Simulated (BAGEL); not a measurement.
# GeSiH5F (SMILES F[SiH2][GeH3]) at B3LYP/cc-pVDZ (density fitting with qzvpp-jkfit)

Aim: the energy change on altering one bond length of GeSiH5F at B3LYP/cc-pVDZ (density fitting with qzvpp-jkfit), from 2 runs. 

Program for the calculation: BAGEL 1.2.2.

2 further runs of the same task are left out: 2 that didn't finish. Runs told in other sessions of the task aren't counted.

## 1. The molecule

GeSiH5F: 8 atoms, total charge 0, spin state singlet. SMILES: `F[SiH2][GeH3]`. The shape is that of a PBE0-D4/def2-TZVP optimisation.

Bond lengths: F1–Si2 1.606 Å, Si2–Ge3 2.380 Å, Si2–H4 1.485 Å, Si2–H5 1.486 Å, Ge3–H6 1.536 Å, Ge3–H7 1.539 Å, Ge3–H8 1.536 Å. Some angles: F1–Si2–Ge3 109.6°, F1–Si2–H4 107.7°, F1–Si2–H5 107.7°, Ge3–Si2–H4 111.2°, Ge3–Si2–H5 111.2°, Si2–Ge3–H6 110.9°, Si2–Ge3–H7 108.9°, Si2–Ge3–H8 110.9°, H4–Si2–H5 109.2°, H6–Ge3–H7 108.5°.

## 2. A single-point energy at B3LYP/cc-pVDZ (density fitting with qzvpp-jkfit)

dft.json

```json
{ "bagel": [

{
  "title": "molecule",
  "basis": "cc-pvdz.json",
  "df_basis": "qzvpp-jkfit",
  "angstrom": "true",
  "geometry": [
    { "atom": "F", "xyz": [   -1.938100,    1.112400,   -0.414200 ] },
    { "atom": "Si", "xyz": [   -0.486300,    0.615800,   -0.887500 ] },
    { "atom": "Ge", "xyz": [    0.536200,   -0.636700,    0.858900 ] },
    { "atom": "H", "xyz": [   -0.666700,   -0.210900,   -2.108300 ] },
    { "atom": "H", "xyz": [    0.315100,    1.819700,   -1.226800 ] },
    { "atom": "H", "xyz": [    0.716700,    0.223700,    2.118800 ] },
    { "atom": "H", "xyz": [    1.922000,   -1.110700,    0.387600 ] },
    { "atom": "H", "xyz": [   -0.306700,   -1.870500,    1.215900 ] }
  ]
},
{ "title": "ks", "xc_func": "b3lyp" },
{ "title": "print", "file": "orbitals.molden", "orbitals": "true" }

]}
```

The basis set cc-pVDZ is read from a file made from the Basis Set Exchange's data (not shown).

Launch:

```console
BAGEL_NUM_THREADS=1 BAGEL dft.json > dft.out
```

Log:

```text
* using 1 threads per process

  ===============================================================
  ===============================================================

  *** Geometry ***

  { "atom" : "F", "xyz" : [     -3.662478,      2.102131,     -0.782725 ] },
  { "atom" : "Si", "xyz" : [     -0.918974,      1.163693,     -1.677132 ] },
  { "atom" : "Ge", "xyz" : [      1.013271,     -1.203189,      1.623086 ] },
  { "atom" : "H", "xyz" : [     -1.259880,     -0.398543,     -3.984110 ] },
  { "atom" : "H", "xyz" : [      0.595453,      3.438735,     -2.318316 ] },
  { "atom" : "H", "xyz" : [      1.354367,      0.422732,      4.003952 ] },
  { "atom" : "H", "xyz" : [      3.632054,     -2.098919,      0.732458 ] },
  { "atom" : "H", "xyz" : [     -0.579579,     -3.534733,      2.297718 ] },

  Number of auxiliary basis functions:      561

  Since a DF basis is specified, we compute 2- and 3-index integrals:
    o Being stored without compression. Storage requirement is 0.032 GB

  Number of basis functions:       84
  Number of electrons      :       60

    * METHOD: MOLECULE                             0.34

  *** Kohn-Sham DFT ***

    * Removing 12972 points whose weight is below 1.00e-10
    * Grid points: 106276

  === Nuclear Repulsion ===
   256.9068552721

       - DIIS with orbital gradients will be used.

  === KS iteration (b3lyp / cc-pvdz.json) ===
      0      -2450.32521848          0.07805270           0.43
      1      -2371.21647025          0.20022545           0.42
      2      -2451.14478540          0.06694080           0.42
      3      -2451.89482979          0.10827678           0.42
      4      -2468.11011548          0.04182997           0.42
      5      -2465.08609764          0.07051837           0.42
      6      -2465.23901592          0.06834162           0.43
      7      -2468.12160315          0.04581286           0.42
      8      -2468.91369355          0.02207340           0.42
      9      -2469.36089738          0.00858732           0.42
     10      -2469.40653837          0.00391997           0.41
     11      -2469.41823798          0.00048515           0.42
     12      -2469.41840007          0.00010067           0.42
     13      -2469.41840759          0.00002819           0.42
     14      -2469.41840814          0.00000510           0.43
     15      -2469.41840816          0.00000157           0.42
     16      -2469.41840816          0.00000007           0.42
     17      -2469.41840816          0.00000002           0.43
     18      -2469.41840816          0.00000001           0.43
    * SCF iteration converged.

    * Permanent dipole moment:
           (   -0.428509,     0.154839,     0.120906) a.u.

    * METHOD: KS                                   8.65

    * METHOD: PRINT                                0.02

  ===============================================================
```

Run time: 9.3 s. Hardware: 1 thread of Arm Neoverse V1, shared host; peak memory 0.47 GiB.

## 3. The distorted shape, same level

input.json

```json
{ "bagel": [

{
  "title": "molecule",
  "basis": "cc-pvdz.json",
  "df_basis": "qzvpp-jkfit",
  "angstrom": "true",
  "geometry": [
    { "atom": "F", "xyz": [   -1.847895,    1.525773,    0.196235 ] },
    { "atom": "Si", "xyz": [   -0.396095,    1.029173,   -0.277065 ] },
    { "atom": "Ge", "xyz": [    0.626405,   -0.223327,    1.469335 ] },
    { "atom": "H", "xyz": [   -0.666700,   -0.210900,   -2.108300 ] },
    { "atom": "H", "xyz": [    0.405305,    2.233073,   -0.616365 ] },
    { "atom": "H", "xyz": [    0.806905,    0.637073,    2.729235 ] },
    { "atom": "H", "xyz": [    2.012205,   -0.697327,    0.998035 ] },
    { "atom": "H", "xyz": [   -0.216495,   -1.457127,    1.826335 ] }
  ]
},
{
  "title": "ks",
  "xc_func": "b3lyp"
},
{
  "title": "print",
  "file": "orbitals.molden",
  "orbitals": "true"
}

]}
```

The basis set cc-pVDZ is read from a file made from the Basis Set Exchange's data (not shown).

Launch:

```console
BAGEL_NUM_THREADS=1 BAGEL input.json > input.out
```

Log:

```text
* using 1 threads per process

  ===============================================================
  ===============================================================

  *** Geometry ***

  { "atom" : "F", "xyz" : [     -3.492015,      2.883293,      0.370830 ] },
  { "atom" : "Si", "xyz" : [     -0.748511,      1.944855,     -0.523577 ] },
  { "atom" : "Ge", "xyz" : [      1.183734,     -0.422027,      2.776641 ] },
  { "atom" : "H", "xyz" : [     -1.259880,     -0.398543,     -3.984110 ] },
  { "atom" : "H", "xyz" : [      0.765915,      4.219896,     -1.164761 ] },
  { "atom" : "H", "xyz" : [      1.524829,      1.203893,      5.157507 ] },
  { "atom" : "H", "xyz" : [      3.802516,     -1.317757,      1.886013 ] },
  { "atom" : "H", "xyz" : [     -0.409116,     -2.753571,      3.451273 ] },

  Number of auxiliary basis functions:      561

  Since a DF basis is specified, we compute 2- and 3-index integrals:
    o Being stored without compression. Storage requirement is 0.032 GB

  Number of basis functions:       84
  Number of electrons      :       60

    * METHOD: MOLECULE                             0.35

  *** Kohn-Sham DFT ***

    * Removing 12458 points whose weight is below 1.00e-10
    * Grid points: 106790

  === Nuclear Repulsion ===
   253.9837686203

       - DIIS with orbital gradients will be used.

  === KS iteration (b3lyp / cc-pvdz.json) ===
      0      -2450.52535619          0.07646357           0.46
      1      -2370.36988426          0.19737074           0.44
      2      -2451.78597960          0.06698347           0.43
      3      -2453.53877088          0.10042997           0.43
      4      -2468.20412649          0.03758721           0.44
      5      -2466.27063866          0.05634907           0.43
      6      -2467.77106274          0.04678264           0.43
      7      -2468.75379804          0.02750154           0.44
      8      -2469.21302774          0.01108606           0.43
      9      -2469.31538670          0.00585483           0.43
     10      -2469.34528000          0.00234367           0.45
     11      -2469.34984747          0.00038211           0.44
     12      -2469.34996778          0.00018490           0.45
     13      -2469.35000245          0.00003120           0.45
     14      -2469.35000322          0.00000532           0.44
     15      -2469.35000324          0.00000331           0.45
     16      -2469.35000325          0.00000053           0.44
     17      -2469.35000325          0.00000019           0.44
     18      -2469.35000325          0.00000003           0.45
     19      -2469.35000325          0.00000002           0.45
     20      -2469.35000325          0.00000000           0.45
    * SCF iteration converged.

    * Permanent dipole moment:
           (   -0.546515,    -0.055688,    -0.382376) a.u.

    * METHOD: KS                                   9.90

    * METHOD: PRINT                                0.02

  ===============================================================
```

Run time: 11 s. Hardware: 1 thread of Arm Neoverse V1, shared host; peak memory 0.47 GiB.

## 4. What came out

At B3LYP/cc-pVDZ (density fitting with qzvpp-jkfit):

| quantity | value |
| --- | --- |
| first shape: total energy | -2469.41841 Eh |
| first shape: dipole moment | 1.20 D |
| first shape: HOMO energy | -8.02 eV |
| first shape: LUMO energy | -0.39 eV |
| first shape: HOMO–LUMO gap | 7.63 eV |
| distorted shape: total energy | -2469.35000 Eh |
| distorted shape: dipole moment | 1.70 D |
| distorted shape: HOMO energy | -7.52 eV |
| distorted shape: LUMO energy | -1.73 eV |
| distorted shape: HOMO–LUMO gap | 5.78 eV |
| energy change with the Si2–H4 bond stretched from 1.485 to 2.228 Å | 1.861 eV |

With the Si2–H4 bond stretched from 1.485 to 2.228 Å the energy rises by 1.86 eV (180 kJ/mol). The first shape isn't relaxed at this level, so the change isn't measured from a minimum.
